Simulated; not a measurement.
# Mg5Zn: a trial structure relaxed

Where does Mg5Zn go from the start given, SrCu5 type (P6/mmm, No. 191)?

Program: an electronic-structure code. Level of theory: DFT PBE, scalar-relativistic, plane waves, PAW. These are calculated values, not measurements.

### 1 Starting point

The structure is hexagonal, space group P6/mmm (No. 191). The conventional cell has a = 5.776 Å, b = 5.776 Å, c = 4.455 Å, α = 90.00°, β = 90.00°, γ = 120.00°. Around Mg (site symmetry -6m2) lie 6 Mg at 2.78 Å. Mg (site symmetry mmm) has 8 Mg at 2.78 to 2.89 Å as nearest neighbours. Around Zn (site symmetry 6/mmm) lie 18 Mg at 3.33 to 3.65 Å.

As a file:

```cif
data_structure
_symmetry_space_group_name_H-M 'P6/mmm'
_symmetry_Int_Tables_number 191
_cell_length_a 5.7761
_cell_length_b 5.7761
_cell_length_c 4.4553
_cell_angle_alpha 90.000
_cell_angle_beta 90.000
_cell_angle_gamma 120.000
_cell_volume 128.73
loop_
_atom_site_label
_atom_site_type_symbol
_atom_site_symmetry_multiplicity
_atom_site_Wyckoff_symbol
_atom_site_fract_x
_atom_site_fract_y
_atom_site_fract_z
_atom_site_occupancy
Mg1 Mg 2 c 0.33333 0.66667 0.00000 1
Mg2 Mg 3 g 0.50000 0.00000 0.50000 1
Zn1 Zn 1 a 0.00000 0.00000 0.00000 1
```

This is candidate A: SrCu5 type (P6/mmm, No. 191).

### 2 Quick check of gap, pressure and forces (candidate A)

The input, input.yaml:

```yaml
crystal:
  lattice:
    - [5.7761348497, 0.0, 0.0]
    - [-2.8880674248, 5.0022795155, 0.0]
    - [0.0, 0.0, 4.4553420535]
  atoms:
    - { symbol: Mg, position: [0.3333333333, 0.6666666667, 0.0] }
    - { symbol: Mg, position: [0.6666666667, 0.3333333333, 0.0] }
    - { symbol: Mg, position: [0.5, 0.0, 0.5] }
    - { symbol: Mg, position: [0.5, 0.5, 0.5] }
    - { symbol: Mg, position: [0.0, 0.5, 0.5] }
    - { symbol: Zn, position: [0.0, 0.0, 0.0] }
basis:
  ecutwfc: 420
kpoints:
  mp_grid: { grid: [6, 6, 4] }
hamiltonian:
  xc: pbe
scf:
  occupations: { method: gaussian, width: 0.1 }
  lower_state_search: "off"
output:
  forces: true
  stress: true
  eigenvalues: true
```

The run is started by

```
> dft run input.yaml --threads 1 --pin off --max-ram 2560MiB --backend cpu --events-out ev --progress --plain --runs-dir out
```

The program printed, cut to the lines that bear on the results:

```text
[...]
SCF converged after 7 iterations
Free energy (F): -12935.723242 eV
[...]
E sigma→0 (E₀):  -12935.715511 eV
Entropy (-TS):   -0.015463 eV (-2.577 meV/atom)
Fermi energy:    6.248956 eV
[...]
--- Forces (eV/Å), atoms counted from 1 ---
  atom   1  Mg     0.00000000     0.00000000     0.00000000
  atom   2  Mg    -0.00000000    -0.00000000     0.00000000
  atom   3  Mg    -0.00000000     0.00000000     0.00000000
  atom   4  Mg     0.00000000     0.00000000     0.00000000
  atom   5  Mg    -0.00000000     0.00000000     0.00000000
  atom   6  Zn     0.00000000    -0.00000000     0.00000000
[...]
--- Stress (GPa, compression-positive) ---
        3.521388       0.000000       0.000000
        0.000000       3.521388       0.000000
        0.000000       0.000000      13.647763
  P = ⅓ Tr σ = 6.8968 GPa (68.968 kbar)
--- Band table (eV; the first three rows and the last of 21) ---
[...]
```

It took 5.8 s on 1 thread of Arm Neoverse V1, shared host; peak memory 0.38 GiB.

Read-out: pressure 6.9 GPa, largest force 0.00 eV/Å, gap on this mesh none (metal). With stress or forces this large, a rough relaxation on a coarse mesh goes ahead of the careful one.

### 3 Rough relaxation on the coarse mesh (candidate A)

input.yaml, as its differences from that of step 2:

```diff
@@ -15,3 +15,3 @@
 kpoints:
-  mp_grid: { grid: [6, 6, 4] }
+  mp_grid: { grid: [3, 3, 4] }
 hamiltonian:
@@ -25 +25,6 @@
   eigenvalues: true
+relax:
+  adjacent_minimum: "off"
+  f_tol: 0.04
+  max_steps: 70
+  cell: { stress_tol: 0.4 }
```

The run is started by

```
> dft run input.yaml --threads 1 --pin off --max-ram 2560MiB --backend cpu --events-out ev --progress --plain --runs-dir out
```

The program printed:

```text
Warning: RAYON_NUM_THREADS=1 ignored (pool sized by the plan → 1); use --threads N
Engine: dft, aarch64-unknown-linux-gnu
Pseudopotentials: kind: paw
Pseudopotential: Mg, paw, valence charge 10, recommended cutoff 420 eV (normal), Mg.paw
Pseudopotential: Zn, paw, valence charge 12, recommended cutoff 420 eV (normal), Zn.paw
Functional definition: PBE
  parameter kappa = 0.804
  parameter beta = 0.06672455060314922
  exchange = pbe_x(kappa = kappa, mu = beta*pi^2/3)
  correlation = pbe_c(beta = beta)
Crystal: 6 atoms, lattice volume = 128.732 Å³
Basis set: ecut = 420 eV, 2547 PW (Γ), exchange–correlation on 80×80×60 points (8 copies of the dense FFT grid, shifted against one another)
Bands: 38, of which v1, the nominal top of the filled ones, is band 31 counted from 1 (30 counted from 0)
Symmetry: 24 space group operations
Space group: P6/mmm (ITA 191), of the structure as read, at distance tolerance 5.0e-5 Å
k-points: 9 of 36
Non-local potential: Mg, projectors of the file, l = 0: 3, l = 1: 2, l = 2: 1
Non-local potential: Zn, projectors of the file, l = 0: 2, l = 1: 2, l = 2: 3, l = 3: 1
PAW form: soft (Blöchl's): semilocal exchange-correlation on the pseudo side does not see the compensation charge
PAW one-centre angular grid: Mg, 110 points (default); XC on 64 Gauss nodes
PAW one-centre angular grid: Zn, 590 points (default); XC on 64 Gauss nodes
Initial density: superposition of atomic densities (neutral atoms: chi_scale 0, normalization atom), corrected by the library's trained network
Initial wavefunctions: pseudopotential atomic-orbital guess
Functional: x = pbe(κ = 0.804, μ = 0.2195149727645171), c = pbe(β = 0.06672455060314922)
SCF iter   1: F=—  HF=-12935.861447 eV  |F-HF|=—  |Δ(HF+E_count)|=         —  Δρ=1.56e-3  dr2=6.56e-3  ethr=1.77e-3  ⟨swp⟩=10.0  Hψ=1697  notcnv=0  defer=1
preconditioner: auto → Kerker (q_TF=auto, 2.416 Å⁻¹)  [metal: Δε(μ)=0.025 eV  Ē_g=7.322 eV  σ=0.100 eV  W_gap=0.14  n_scr=26 (ndim 8)  ℏωp=15.4 eV  f_vac=0.000  D(μ)=2.48/eV (n_scr^D=8)]
SCF iter   2: F=—  HF=-12935.860805 eV  |F-HF|=—  |Δ(HF+E_count)|=   6.42e-4  Δρ=1.06e-3  dr2=3.51e-3  ethr=1.06e-5  ⟨swp⟩=1.6  Hψ=424  notcnv=0  defer=1
preconditioner: auto → Resta (q_TF=auto, 2.416 Å⁻¹)  ε∞=5.4  [insulator: Δε(μ)=0.219 eV  Ē_g=7.313 eV  σ=0.100 eV  W_gap=0.51  n_scr=26 (ndim 8)  ℏωp=15.4 eV  f_vac=0.000  D(μ)=2.49/eV (n_scr^D=8)  ε∞_Penn≈5.4]
SCF iter   3: F=—  HF=-12935.860312 eV  |F-HF|=—  |Δ(HF+E_count)|=   4.93e-4  Δρ=9.07e-4  dr2=7.95e-4  ethr=5.66e-6  ⟨swp⟩=2.0  Hψ=426  notcnv=0  defer=2
SCF iter   4: F=—  HF=-12935.859852 eV  |F-HF|=—  |Δ(HF+E_count)|=   4.60e-4  Δρ=1.40e-4  dr2=3.62e-5  ethr=1.28e-6  ⟨swp⟩=2.0  Hψ=422  notcnv=0  defer=2
SCF iter   5: F=—  HF=-12935.860015 eV  |F-HF|=—  |Δ(HF+E_count)|=   1.63e-4  Δρ=3.52e-5  dr2=3.99e-6  ethr=5.83e-8  ⟨swp⟩=2.0  Hψ=390  notcnv=0  defer=2
SCF iter   6: F=—  HF=-12935.860015 eV  |F-HF|=—  |Δ(HF+E_count)|=   8.80e-8  Δρ=1.19e-5  dr2=1.84e-7  ethr=6.44e-9  ⟨swp⟩=2.0  Hψ=410  notcnv=0  defer=2
SCF iter   7: F=-12935.860015 eV  HF=-12935.860015 eV  |F-HF|=8.62e-9  |Δ(HF+E_count)|=   4.52e-8  Δρ=4.17e-6  dr2=1.86e-8  ethr=1.61e-10  ⟨swp⟩=8.7  Hψ=1311  notcnv=0
SCF 1 converged in 7 iterations: F = -12935.860015 eV  dr2 = 1.86e-8
relax step   1: F+E_penalty+E_count = -12935.86001525 eV  Δ(F+E_penalty+E_count) = +0.000e0 eV  max|allowed force component| = 6.650e-18 eV/Å  Δτ_max = 0.0000 Å  P = +6.689 GPa  Ω = 128.732 Å³  (7 SCF iters, dr2 threshold 1.00e-7 eV, accepted)
Crystal: 6 atoms, lattice volume = 136.224 Å³
Basis set: ecut = 420 eV, 2667 PW (Γ), exchange–correlation on 80×80×60 points (8 copies of the dense FFT grid, shifted against one another)
Initial density: handed on by an earlier stage of this run
Initial wavefunctions: those handed on with the density
iter 1 solved again at ethr=3.51e-5 eV; its pass at ethr=3.10e-3 eV (dr2=2.18e-2 eV) is discarded
SCF iter   1: F=—  HF=-12936.347761 eV  |F-HF|=—  |Δ(HF+E_count)|=         —  Δρ=2.21e-3  dr2=2.21e-2  ethr=3.51e-5  ⟨swp⟩=2.0  Hψ=1688  notcnv=0
preconditioner: auto → Kerker (q_TF=auto, 2.393 Å⁻¹)  [metal: Δε(μ)=0.081 eV  Ē_g=7.266 eV  σ=0.100 eV  W_gap=0.42  n_scr=26 (ndim 8)  ℏωp=14.9 eV  f_vac=0.000  D(μ)=3.19/eV (n_scr^D=20)]
SCF iter   2: F=—  HF=-12936.343476 eV  |F-HF|=—  |Δ(HF+E_count)|=   4.29e-3  Δρ=1.38e-3  dr2=8.31e-3  ethr=3.51e-5  ⟨swp⟩=2.0  Hψ=400  notcnv=0
preconditioner: auto → Resta (q_TF=auto, 2.393 Å⁻¹)  ε∞=5.3  [insulator: Δε(μ)=0.114 eV  Ē_g=7.212 eV  σ=0.100 eV  W_gap=0.54  n_scr=26 (ndim 8)  ℏωp=14.9 eV  f_vac=0.000  D(μ)=3.07/eV (n_scr^D=20)  ε∞_Penn≈5.3]
SCF iter   3: F=—  HF=-12936.341759 eV  |F-HF|=—  |Δ(HF+E_count)|=   1.72e-3  Δρ=1.30e-3  dr2=2.31e-3  ethr=1.34e-5  ⟨swp⟩=2.0  Hψ=436  notcnv=0
SCF iter   4: F=—  HF=-12936.340776 eV  |F-HF|=—  |Δ(HF+E_count)|=   9.83e-4  Δρ=1.60e-4  dr2=4.77e-5  ethr=3.73e-6  ⟨swp⟩=2.0  Hψ=437  notcnv=0
SCF iter   5: F=—  HF=-12936.340911 eV  |F-HF|=—  |Δ(HF+E_count)|=   1.34e-4  Δρ=5.29e-5  dr2=4.63e-6  ethr=7.69e-8  ⟨swp⟩=2.0  Hψ=493  notcnv=0
SCF iter   6: F=-12936.340910 eV  HF=-12936.340910 eV  |F-HF|=1.03e-7  |Δ(HF+E_count)|=   9.74e-7  Δρ=1.44e-5  dr2=2.43e-7  ethr=9.68e-10  ⟨swp⟩=7.8  Hψ=1621  notcnv=0
SCF 2 converged in 6 iterations: F = -12936.340910 eV  dr2 = 2.43e-7
relax step   2: F+E_penalty+E_count = -12936.34090966 eV  Δ(F+E_penalty+E_count) = -4.809e-1 eV  max|allowed force component| = 1.976e-18 eV/Å  Δτ_max = 0.0000 Å  P = +3.390 GPa  Ω = 136.224 Å³  energy of the carried Pulay correction = -5.572e-4 eV  (6 SCF iters, dr2 threshold 6.00e-7 eV, accepted)
Crystal: 6 atoms, lattice volume = 141.650 Å³
Basis set: ecut = 420 eV, 2765 PW (Γ), exchange–correlation on 80×80×60 points (8 copies of the dense FFT grid, shifted against one another)
iter 1 solved again at ethr=1.80e-5 eV; its pass at ethr=3.10e-3 eV (dr2=1.11e-2 eV) is discarded
SCF iter   1: F=—  HF=-12936.589415 eV  |F-HF|=—  |Δ(HF+E_count)|=         —  Δρ=1.46e-3  dr2=1.13e-2  ethr=1.80e-5  ⟨swp⟩=2.2  Hψ=1910  notcnv=0
preconditioner: auto → Resta (q_TF=auto, 2.377 Å⁻¹)  ε∞=5.2  [insulator: Δε(μ)=0.108 eV  Ē_g=7.152 eV  σ=0.100 eV  W_gap=0.51  n_scr=26 (ndim 8)  ℏωp=14.6 eV  f_vac=0.000  D(μ)=2.82/eV (n_scr^D=20)  ε∞_Penn≈5.2]
SCF iter   2: F=—  HF=-12936.586505 eV  |F-HF|=—  |Δ(HF+E_count)|=   2.91e-3  Δρ=8.44e-4  dr2=2.24e-3  ethr=1.80e-5  ⟨swp⟩=2.0  Hψ=431  notcnv=0
SCF iter   3: F=—  HF=-12936.585939 eV  |F-HF|=—  |Δ(HF+E_count)|=   5.66e-4  Δρ=6.52e-4  dr2=6.38e-4  ethr=3.61e-6  ⟨swp⟩=2.0  Hψ=439  notcnv=0
SCF iter   4: F=—  HF=-12936.585676 eV  |F-HF|=—  |Δ(HF+E_count)|=   2.63e-4  Δρ=1.33e-4  dr2=3.98e-5  ethr=1.03e-6  ⟨swp⟩=2.0  Hψ=474  notcnv=0
SCF iter   5: F=—  HF=-12936.585719 eV  |F-HF|=—  |Δ(HF+E_count)|=   4.29e-5  Δρ=2.48e-5  dr2=1.15e-6  ethr=6.42e-8  ⟨swp⟩=2.0  Hψ=525  notcnv=0
SCF iter   6: F=-12936.585719 eV  HF=-12936.585719 eV  |F-HF|=1.43e-8  |Δ(HF+E_count)|=   2.85e-8  Δρ=6.84e-6  dr2=7.85e-8  ethr=9.68e-10  ⟨swp⟩=6.7  Hψ=1515  notcnv=0
SCF 3 converged in 6 iterations: F = -12936.585719 eV  dr2 = 7.85e-8
relax step   3: F+E_penalty+E_count = -12936.58571934 eV  Δ(F+E_penalty+E_count) = -2.448e-1 eV  max|allowed force component| = 8.674e-19 eV/Å  Δτ_max = 0.0000 Å  P = +1.511 GPa  Ω = 141.650 Å³  energy of the carried Pulay correction = -9.366e-4 eV  (6 SCF iters, dr2 threshold 6.00e-7 eV, accepted)
[... from here on, the SCF cycles and remarks between the steps are left out ...]
relax step   4: F+E_penalty+E_count = -12936.63568681 eV  Δ(F+E_penalty+E_count) = -4.997e-2 eV  max|allowed force component| = 1.012e-18 eV/Å  Δτ_max = 0.0000 Å  P = +0.462 GPa  Ω = 146.075 Å³  energy of the carried Pulay correction = -1.237e-3 eV  (6 SCF iters, dr2 threshold 6.00e-7 eV, accepted)
relax step   5: F+E_penalty+E_count = -12936.64067200 eV  Δ(F+E_penalty+E_count) = -4.985e-3 eV  max|allowed force component| = 3.759e-18 eV/Å  Δτ_max = 0.0000 Å  P = +0.030 GPa  Ω = 148.327 Å³  energy of the carried Pulay correction = -1.388e-3 eV  (6 SCF iters, dr2 threshold 6.00e-7 eV, accepted)
relax step   6: F+E_penalty+E_count = -12936.64664604 eV  Δ(F+E_penalty+E_count) = -5.974e-3 eV  max|allowed force component| = 4.626e-18 eV/Å  Δτ_max = 0.0000 Å  P = +0.105 GPa  Ω = 148.327 Å³  stress off target by 4.47e-1 GPa  SCF on the basis re-selected at this cell (its energy is not comparable with the rows above)  (7 SCF iters)
relax step   7: F+E_penalty+E_count = -12936.64892649 eV  Δ(F+E_penalty+E_count) = -2.280e-3 eV  max|allowed force component| = 6.264e-18 eV/Å  Δτ_max = 0.0000 Å  P = -0.063 GPa  Ω = 149.260 Å³  energy of the carried Pulay correction = -6.036e-5 eV  (5 SCF iters, dr2 threshold 5.00e-7 eV, accepted)
relax step   8: F+E_penalty+E_count = -12936.65445523 eV  Δ(F+E_penalty+E_count) = -5.529e-3 eV  max|allowed force component| = 8.866e-18 eV/Å  Δτ_max = 0.0000 Å  P = -0.381 GPa  Ω = 150.777 Å³  energy of the carried Pulay correction = -1.629e-4 eV  (8 SCF iters, accepted)
relax step   9: F+E_penalty+E_count = -12936.64712195 eV  Δ(F+E_penalty+E_count) = +7.333e-3 eV  max|allowed force component| = 2.274e-17 eV/Å  Δτ_max = 0.0000 Å  P = -0.374 GPa  Ω = 150.637 Å³  energy of the carried Pulay correction = -1.480e-4 eV  (6 SCF iters, dr2 threshold 6.00e-7 eV, rejected (line search))
relax step  10: F+E_penalty+E_count = -12936.65754771 eV  Δ(F+E_penalty+E_count) = -3.092e-3 eV  max|allowed force component| = 1.118e-17 eV/Å  Δτ_max = 0.0000 Å  P = -0.142 GPa  Ω = 149.444 Å³  energy of the carried Pulay correction = -6.729e-5 eV  (8 SCF iters, accepted)
iter 1 solved again at ethr=4.91e-8 eV; its pass at ethr=3.10e-3 eV (dr2=3.05e-5 eV) is discarded
SCF iter   1: F=—  HF=-12936.657070 eV  |F-HF|=—  |Δ(HF+E_count)|=         —  Δρ=1.49e-4  dr2=7.86e-7  ethr=4.91e-8  ⟨swp⟩=3.3  Hψ=2432  notcnv=0
preconditioner: auto → Kerker (q_TF=auto, 2.356 Å⁻¹)  [metal: Δε(μ)=0.079 eV  Ē_g=6.949 eV  σ=0.100 eV  W_gap=0.42  n_scr=26 (ndim 8)  ℏωp=14.2 eV  f_vac=0.000  D(μ)=3.06/eV (n_scr^D=20)]
SCF iter   2: F=—  HF=-12936.657503 eV  |F-HF|=—  |Δ(HF+E_count)|=   4.33e-4  Δρ=7.55e-5  dr2=2.09e-7  ethr=1.27e-9  ⟨swp⟩=2.1  Hψ=444  notcnv=0
SCF iter   3: F=—  HF=-12936.657608 eV  |F-HF|=—  |Δ(HF+E_count)|=   1.05e-4  Δρ=6.87e-6  dr2=2.00e-8  ethr=3.37e-10  ⟨swp⟩=2.0  Hψ=438  notcnv=0
SCF iter   4: F=-12936.657608 eV  HF=-12936.657608 eV  |F-HF|=2.00e-8  |Δ(HF+E_count)|=   3.40e-7  Δρ=1.30e-6  dr2=1.46e-9  ethr=6.19e-12  ⟨swp⟩=7.2  Hψ=1246  notcnv=0
SCF 11 converged in 4 iterations: F = -12936.657608 eV  dr2 = 1.46e-9
relax step  11: F+E_penalty+E_count = -12936.65760814 eV  Δ(F+E_penalty+E_count) = -6.043e-5 eV  max|allowed force component| = 6.553e-18 eV/Å  Δτ_max = 0.0000 Å  P = -0.143 GPa  Ω = 149.444 Å³  stress off target by 1.88e-1 GPa  SCF on the basis re-selected at this cell (its energy is not comparable with the rows above)  (4 SCF iters)
basis re-selected at this cell: Δ(F+E_penalty+E_count) = -6.043e-5 eV, ΔP = -0.001 GPa vs the last step (what re-selecting the basis moved, of the pressure what is left beyond the Pulay correction that the steps carried, after the strain that the cell walked since its last selection, with what the two solves' SCF thresholds leave and, on support functions, any second-order correction that the steps lacked; it is no measure of the basis error at this ecutwfc). This SCF's stress stands 1.88e-1 GPa from its target on what of the cell is left free (relax.cell.stress_tol is 4.00e-1 GPa) and its largest allowed force component is 6.55e-18 eV/Å (relax.f_tol is 4.00e-2 eV/Å): within both
SCF converged after 4 iterations
Free energy (F): -12936.657608 eV
Harris-Foulkes:  -12936.657608 eV  (|F-HF|=2.00e-8)
Internal energy: -12936.642330 eV  (E = F + TS)
E sigma→0 (E₀):  -12936.649969 eV
Entropy (-TS):   -0.015278 eV (-2.546 meV/atom)
Fermi energy:    4.756216 eV
--- Per-component energies (eV) ---
  E_band       = -1837.003726
  E_kinetic    = 502.024630
  E_local      = -10309.424411  (includes V_loc(G=0)·N_el)
  E_nonlocal   = 1092.340784
  E_hartree    = 3823.489587
  E_xc         = -276.738774
  E_vxc        = -231.705712  (∫ρ·V_xc dr)
  E_paw        = -3289.789278  (= ΣΔE_a)
  E_vpaw       = -537.217734  (= ΣTr[D̂ρ^β])
  E_aug_tail   = -0.000378  (compensation charges beyond the density's cutoff)
  E_ewald      = -4478.544490
  E_smearing   = -0.015278  (= −TS)
  E_closure    = -0.000000  (closes the sum)
  Σ components = -12936.657608   (vs F -12936.657608, Δ=0.00e0)
--- Forces (eV/Å), atoms counted from 1 ---
  atom   1  Mg    -0.00000000     0.00000000     0.00000000
  atom   2  Mg     0.00000000    -0.00000000     0.00000000
  atom   3  Mg     0.00000000    -0.00000000     0.00000000
  atom   4  Mg     0.00000000     0.00000000     0.00000000
  atom   5  Mg     0.00000000     0.00000000     0.00000000
  atom   6  Zn    -0.00000000     0.00000000     0.00000000
  max |Σ_I F_I| component: 4.63e-18 eV/Å
--- Stress (GPa, compression-positive) ---
       -0.188205       0.000000       0.000000
       -0.000000      -0.188205       0.000000
        0.000000       0.000000      -0.053235
  P = ⅓ Tr σ = -0.1432 GPa (-1.432 kbar)
--- Band table (eV; the first three rows and the last of 9) ---
  k-point 0: bands = ["-71.1340", "-71.1277", "-71.1277", "-71.0368", "-71.0361", "-37.9198", "-37.9198", "-37.9139", "-37.8905", "-37.8840", "-37.8721", "-37.8721", "-37.8484", "-37.8484", "-37.7957", "-37.7957", "-37.7882", "-37.7882", "-37.7882", "-37.7853", "-1.8517", "-1.7747", "-1.7747", "-1.7423", "-1.7423", "-1.6705", "3.0174", "3.1854", "3.5422", "4.3850", "4.3850", "4.6078", "4.6078", "5.3819", "7.9421", "9.0140", "9.0140", "9.3477"]
  k-point 1: bands = ["-71.1340", "-71.1277", "-71.1277", "-71.0368", "-71.0361", "-37.9198", "-37.9198", "-37.9147", "-37.8905", "-37.8820", "-37.8727", "-37.8727", "-37.8482", "-37.8482", "-37.7950", "-37.7950", "-37.7884", "-37.7884", "-37.7874", "-37.7873", "-1.7871", "-1.7736", "-1.7736", "-1.7452", "-1.7452", "-1.3893", "1.2377", "3.4263", "4.4785", "4.7056", "4.7056", "4.9369", "4.9369", "6.6234", "7.0647", "7.2917", "7.2917", "7.6043"]
  k-point 2: bands = ["-71.1340", "-71.1277", "-71.1277", "-71.0369", "-71.0361", "-37.9197", "-37.9197", "-37.9156", "-37.8905", "-37.8798", "-37.8734", "-37.8734", "-37.8481", "-37.8481", "-37.7944", "-37.7944", "-37.7896", "-37.7886", "-37.7886", "-37.7865", "-1.7726", "-1.7726", "-1.7707", "-1.7482", "-1.7482", "-0.4085", "-0.3731", "3.7859", "4.9455", "5.4976", "5.4976", "5.6936", "5.7147", "5.7147", "5.8852", "5.8852", "6.2021", "6.2021"]
  k-point 8: bands = ["-71.1308", "-71.1308", "-71.1277", "-71.0365", "-71.0365", "-37.9152", "-37.9063", "-37.9063", "-37.8810", "-37.8810", "-37.8766", "-37.8766", "-37.8734", "-37.8526", "-37.7950", "-37.7915", "-37.7915", "-37.7879", "-37.7877", "-37.7877", "-1.7698", "-1.7698", "-1.7594", "-1.7594", "-1.7445", "1.2049", "1.2049", "1.3387", "1.6802", "1.6802", "2.8673", "6.9101", "7.1936", "7.1936", "7.6858", "7.6858", "8.7986", "11.5171"]
--- Relaxed structure (9 steps of the walk, 8 accepted, 2 SCFs on fresh bases) ---
  F+E_penalty+E_count = -12936.65760814 eV   max|allowed force component| = 6.553e-18 eV/Å   (the final SCF, on the basis selected at the relaxed cell)
  cell:  # Å, volume = 149.4440 Å³
    - [5.75020979071253, -2.87379924457645e-11, 0.0]
    - [-2.875104895331377, 4.97982775586142, 0.0]
    - [0.0, 0.0, 5.218918298321136]
  atoms:
    - { symbol: Mg, position: [0.3333333333333333, 0.6666666666666669, 0.0] }
    - { symbol: Mg, position: [0.6666666666666666, 0.3333333333333333, 0.0] }
    - { symbol: Mg, position: [0.5, 0.0, 0.5] }
    - { symbol: Mg, position: [0.5, 0.5, 0.5] }
    - { symbol: Mg, position: [-2.7755575615628914e-17, 0.5, 0.5] }
    - { symbol: Zn, position: [1.7419477916303845e-35, 3.2986573386743546e-35, 0.0] }
```

Run time: 34 s. Hardware: 1 thread of Arm Neoverse V1, shared host; peak memory 0.38 GiB.

Step by step:

| step | E - E(step 1) (eV/cell) | largest force component (eV/Å) | pressure (GPa) | volume (Å³) |
| --- | --- | --- | --- | --- |
| 1 | 0.0000 | 0.0000 | 6.69 | 128.73 |
| 2 | -0.4809 | 0.0000 | 3.39 | 136.22 |
| 3 | -0.7257 | 0.0000 | 1.51 | 141.65 |
| 4 | -0.7757 | 0.0000 | 0.46 | 146.07 |
| 5 | -0.7807 | 0.0000 | 0.03 | 148.33 |
| 6 | -0.7866 | 0.0000 | 0.10 | 148.33 |
| 7 | -0.7889 | 0.0000 | -0.06 | 149.26 |
| 8 | -0.7944 | 0.0000 | -0.38 | 150.78 |
| 9 | -0.7871 | 0.0000 | -0.37 | 150.64 |
| 10 | -0.7975 | 0.0000 | -0.14 | 149.44 |
| 11 | -0.7976 | 0.0000 | -0.14 | 149.44 |

Step 1 is the start. Steps 6, 11 each repeat the geometry before them on a plane-wave basis chosen anew, so the energy can jump there without any move. Step 9 was tried and not accepted.

|  | before | after | change |
| --- | --- | --- | --- |
| a (Å) | 5.776 | 5.750 | -0.4 % |
| b (Å) | 5.776 | 5.750 | -0.4 % |
| c (Å) | 4.455 | 5.219 | +17.1 % |
| volume (Å³/atom) | 21.46 | 24.91 | +16.1 % |
| shortest distance (Å) | 2.783 | 2.875 | +3.3 % |
| space group (0.01 Å) | P6/mmm | P6/mmm | same |

Forces and stress were held to the start's 24 operations: a distortion of lower symmetry was not tested.

[end of part 1 of 2]
